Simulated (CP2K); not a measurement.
# SVWN5/TZV2P-MOLOPT-GTH (core potential, ngrids 4) run of SiHF3 (SMILES F[SiH](F)F)

What is the energy change on altering one bond length of SiHF3 at SVWN5/TZV2P-MOLOPT-GTH (core potential, ngrids 4)? 

The calculation is run with CP2K 2026.2.

3 further runs of the same task are left out: 3 set aside as unsound or not needed.

**1. Starting point**

SiHF3 has 5 atoms, charge 0, and is taken as a singlet. SMILES: `F[SiH](F)F`. The shape is that of a PBE0-D4/def2-TZVP optimisation.

Bond lengths: F1–Si2 1.573 Å, Si2–F3 1.573 Å, Si2–F4 1.573 Å, Si2–H5 1.461 Å. Angles: F1–Si2–F3 108.3°, F1–Si2–F4 108.3°, F3–Si2–F4 108.3°, F1–Si2–H5 110.7°, F3–Si2–H5 110.7°, F4–Si2–H5 110.7°.

**2. Energy and forces at SVWN5/TZV2P-MOLOPT-GTH (core potential, ngrids 4)**

The input, run.py:

```python
import numpy as np
from ase import Atoms
from ase.calculators.cp2k import CP2K

atoms = Atoms(['F', 'Si', 'F', 'F', 'H'],
              positions=[(-0.447100, -0.082200, 1.491300),
                         (0.040700, 0.001700, -0.001800),
                         (-0.597100, 1.281400, -0.657200),
                         (-0.495900, -1.263300, -0.767200),
                         (1.499400, 0.062400, -0.065100)])
atoms.set_cell([10.7, 11.1, 10.9])
atoms.center()
template = """
&FORCE_EVAL
   METHOD QS
   &DFT
      BASIS_SET_FILE_NAME BASIS_MOLOPT
      POTENTIAL_FILE_NAME GTH_POTENTIALS
      # Quickstep
      &QS
         METHOD GPW
         EPS_DEFAULT 1.0E-10
      &END QS
      &MGRID
         CUTOFF 350
         REL_CUTOFF 40
         NGRIDS 4
      &END MGRID
      &POISSON
         PERIODIC NONE
         POISSON_SOLVER MT
         &MT
            ALPHA 7
            REL_CUTOFF 1.5
         &END MT
      &END POISSON
      # SCF settings
      &SCF
         SCF_GUESS ATOMIC
         EPS_SCF 5.0E-07
         MAX_SCF 80
         ADDED_MOS 3
         &DIAGONALIZATION
            ALGORITHM STANDARD
         &END DIAGONALIZATION
         &MIXING
            METHOD BROYDEN_MIXING
            ALPHA 0.4
            NBUFFER 4
         &END MIXING
      &END SCF
      &XC
         &XC_FUNCTIONAL
            &LDA_X
            &END LDA_X
            &LDA_C_VWN
            &END LDA_C_VWN
         &END XC_FUNCTIONAL
      &END XC
      &PRINT
         &MOMENTS
            PERIODIC F
            REFERENCE COM
            MAX_MOMENT 1
         &END MOMENTS
         &MO ON
            ENERGIES T
            OCCUPATION_NUMBERS T
            NDIGITS 6
            &EACH
               QS_SCF 0
            &END EACH
            ADD_LAST NUMERIC
         &END MO
         &HIRSHFELD OFF
         &END HIRSHFELD
      &END PRINT
   &END DFT
   &SUBSYS
      &KIND F
         BASIS_SET TZV2P-MOLOPT-GTH-q7
         POTENTIAL GTH-PADE-q7
      &END KIND
      &KIND Si
         BASIS_SET TZV2P-MOLOPT-GTH-q4
         POTENTIAL GTH-PADE-q4
      &END KIND
      &KIND H
         BASIS_SET TZV2P-MOLOPT-GTH-q1
         POTENTIAL GTH-PADE-q1
      &END KIND
   &END SUBSYS
&END FORCE_EVAL
"""
calc = CP2K(command="cp2k.psmp -s", label="molecule", inp=template, basis_set=None, basis_set_file=None, potential_file=None, pseudo_potential=None, xc=None, cutoff=None, max_scf=None, charge=None, uks=False,
            force_eval_method=None, print_level="LOW", poisson_solver=None, stress_tensor=False)
atoms.calc = calc
print("E / eV:", round(atoms.get_potential_energy(), 6))
forces = atoms.get_forces()
print(np.array2string(forces, precision=5, suppress_small=True))
print("largest force / (eV/A): %.4f" % np.linalg.norm(forces, axis=1).max())
```

Started as:

```bash
$ OMP_NUM_THREADS=1 python run.py
```

What it wrote:

```text
E / eV: -2104.85635
[[ 0.10856  0.01496 -0.40193]
 [-0.42661 -0.01844  0.0214 ]
 [ 0.0357  -0.2887   0.25403]
 [ 0.09817  0.337    0.21127]
 [ 0.04567  0.00213 -0.00182]]
largest force / (eV/A): 0.4275
```

molecule.out, shortened:

```text
CP2K| version string:                                       CP2K version 2026.2
[...]
 GLOBAL| Method name                                                        CP2K
[...]
 GLOBAL| Run type                                                   ENERGY_FORCE
[...]
                             - Atoms:                                          5
[...]
                             - Spherical basis functions:                     97
[...]
 Number of electrons:                                                         26
[...]
     1 NoMix/Diag. 0.40E+00    0.8     1.52659538       -77.1646223645 -7.72E+01
[...]
    18 Broy./Diag. 0.40E+00    0.7     0.00000024       -77.3520534395  9.64E-09
  *** SCF run converged in    18 steps ***
[...]
  Overlap energy of the core charge distribution:               0.00000005686071
  Self energy of the core charge distribution:               -201.43165507423674
  Core Hamiltonian energy:                                     56.63835172108502
  Hartree energy:                                              82.74004445811151
  Exchange-correlation energy:                                -15.29879460129859
  Total energy:                                               -77.35205343947808
[...]
  Dipole moment [Debye]
    X=  0.1367620E+01 Y=  0.5699794E-01 Z= -0.6007567E-01  Total=      1.3701253
 ENERGY| Total FORCE_EVAL ( QS ) energy [hartree]            -77.352050940834076
[...]
```

Wall time 15 s (1 thread of Arm Neoverse V2, shared host); peak memory 1.3 GiB.

**3. The distorted shape at the same level**

The input, run.py:

```python
import numpy as np
from ase import Atoms
from ase.calculators.cp2k import CP2K

atoms = Atoms(['F', 'Si', 'F', 'F', 'H'],
              positions=[(-0.301229, -0.076130, 1.484970),
                         (0.186571, 0.007770, -0.008130),
                         (-0.451229, 1.287470, -0.663530),
                         (-0.350029, -1.257230, -0.773530),
                         (1.499400, 0.062400, -0.065100)])
atoms.set_cell([10.6, 11.1, 10.9])
atoms.center()
template = """
&FORCE_EVAL
 METHOD Quickstep
 &DFT
  BASIS_SET_FILE_NAME BASIS_MOLOPT
  POTENTIAL_FILE_NAME GTH_POTENTIALS
  CHARGE 0
  MULTIPLICITY 1
  &QS
   METHOD GPW
   EPS_DEFAULT 1.0E-10
  &END QS
  &MGRID
   CUTOFF 350
   REL_CUTOFF 40
   NGRIDS 4
  &END MGRID
  &POISSON
   PERIODIC NONE
   POISSON_SOLVER MT
   &MT
    ALPHA 7
    REL_CUTOFF 1.5
   &END MT
  &END POISSON
  &SCF
   SCF_GUESS ATOMIC
   EPS_SCF 5.0E-07
   MAX_SCF 80
   ADDED_MOS 3
   &DIAGONALIZATION
    ALGORITHM STANDARD
   &END DIAGONALIZATION
   &MIXING
    METHOD BROYDEN_MIXING
    ALPHA 0.4
    NBUFFER 4
   &END MIXING
  &END SCF
  &XC
   &XC_FUNCTIONAL
    &LDA_X
    &END LDA_X
    &LDA_C_VWN
    &END LDA_C_VWN
   &END XC_FUNCTIONAL
  &END XC
  &PRINT
   &MOMENTS
    PERIODIC F
    REFERENCE COM
    MAX_MOMENT 1
   &END MOMENTS
   &MO ON
    ENERGIES T
    OCCUPATION_NUMBERS T
    NDIGITS 6
    &EACH
     QS_SCF 0
    &END EACH
    ADD_LAST NUMERIC
   &END MO
   &HIRSHFELD OFF
   &END HIRSHFELD
  &END PRINT
 &END DFT
 &SUBSYS
  &KIND F
   BASIS_SET TZV2P-MOLOPT-GTH-q7
   POTENTIAL GTH-PADE-q7
  &END KIND
  &KIND Si
   BASIS_SET TZV2P-MOLOPT-GTH-q4
   POTENTIAL GTH-PADE-q4
  &END KIND
  &KIND H
   BASIS_SET TZV2P-MOLOPT-GTH-q1
   POTENTIAL GTH-PADE-q1
  &END KIND
 &END SUBSYS
&END FORCE_EVAL
"""
calc = CP2K(command="cp2k.psmp -s", label="qs", inp=template, basis_set=None, basis_set_file=None, potential_file=None, pseudo_potential=None, xc=None, cutoff=None, max_scf=None, charge=None, uks=False,
            force_eval_method=None, print_level="LOW", poisson_solver=None, stress_tensor=False)
atoms.calc = calc
e = atoms.get_potential_energy()
f = atoms.get_forces()
print(f"energy = {e:.6f} eV")
print("forces (eV/angstrom):")
for s, v in zip(atoms.get_chemical_symbols(), f):
    print(f"{s:2s} {v[0]:10.5f} {v[1]:10.5f} {v[2]:10.5f}")
```

Started as:

```bash
$ OMP_NUM_THREADS=1 python run.py
```

What it wrote:

```text
energy = -2104.600117 eV
forces (eV/angstrom):
F     0.09117    0.01855   -0.37352
Si   -4.18173   -0.17456    0.18488
F     0.15083   -0.21708    0.29875
F     0.07624    0.28848    0.21740
H     3.87490    0.16139   -0.16838
```

qs.out, shortened:

```text
CP2K| version string:                                       CP2K version 2026.2
[...]
 GLOBAL| Method name                                                        CP2K
[...]
 GLOBAL| Run type                                                   ENERGY_FORCE
[...]
                             - Atoms:                                          5
[...]
                             - Spherical basis functions:                     97
[...]
 Number of electrons:                                                         26
[...]
     1 NoMix/Diag. 0.40E+00    0.8     1.57741977       -77.1606245255 -7.72E+01
[...]
    21 Broy./Diag. 0.40E+00    0.7     0.00000014       -77.3426342235 -1.53E-07
  *** SCF run converged in    21 steps ***
[...]
  Overlap energy of the core charge distribution:               0.00000047772127
  Self energy of the core charge distribution:               -201.43165507423674
  Core Hamiltonian energy:                                     56.75276909977008
  Hartree energy:                                              82.66945008545639
  Exchange-correlation energy:                                -15.33319881221153
  Total energy:                                               -77.34263422350055
[...]
  Dipole moment [Debye]
    X=  0.1461470E+01 Y=  0.6089465E-01 Z= -0.6418571E-01  Total=      1.4641456
 ENERGY| Total FORCE_EVAL ( QS ) energy [hartree]            -77.342634558834106
[...]
```

It took 16 s on 1 thread of Arm Neoverse V2, shared host; peak memory 1.2 GiB.

**4. What came out**

At SVWN5/TZV2P-MOLOPT-GTH (core potential, ngrids 4):

```
                                                          quantity         value
                                         first shape: total energy  -77.35205 Eh
                                        first shape: dipole moment        1.37 D
                                          first shape: HOMO energy      -9.75 eV
                                          first shape: LUMO energy      -0.19 eV
                                        first shape: HOMO–LUMO gap       9.55 eV
                                     distorted shape: total energy  -77.34263 Eh
                                    distorted shape: dipole moment        1.46 D
                                      distorted shape: HOMO energy     -10.06 eV
                                      distorted shape: LUMO energy      -0.19 eV
                                    distorted shape: HOMO–LUMO gap       9.87 eV
energy change with the Si2–H5 bond shortened from 1.461 to 1.315 Å      0.256 eV
```

What this shows: With the Si2–H5 bond shortened from 1.461 to 1.315 Å the energy rises by 0.26 eV (5.9 kcal/mol). The first shape isn't relaxed at this level, so the change isn't measured from a minimum.
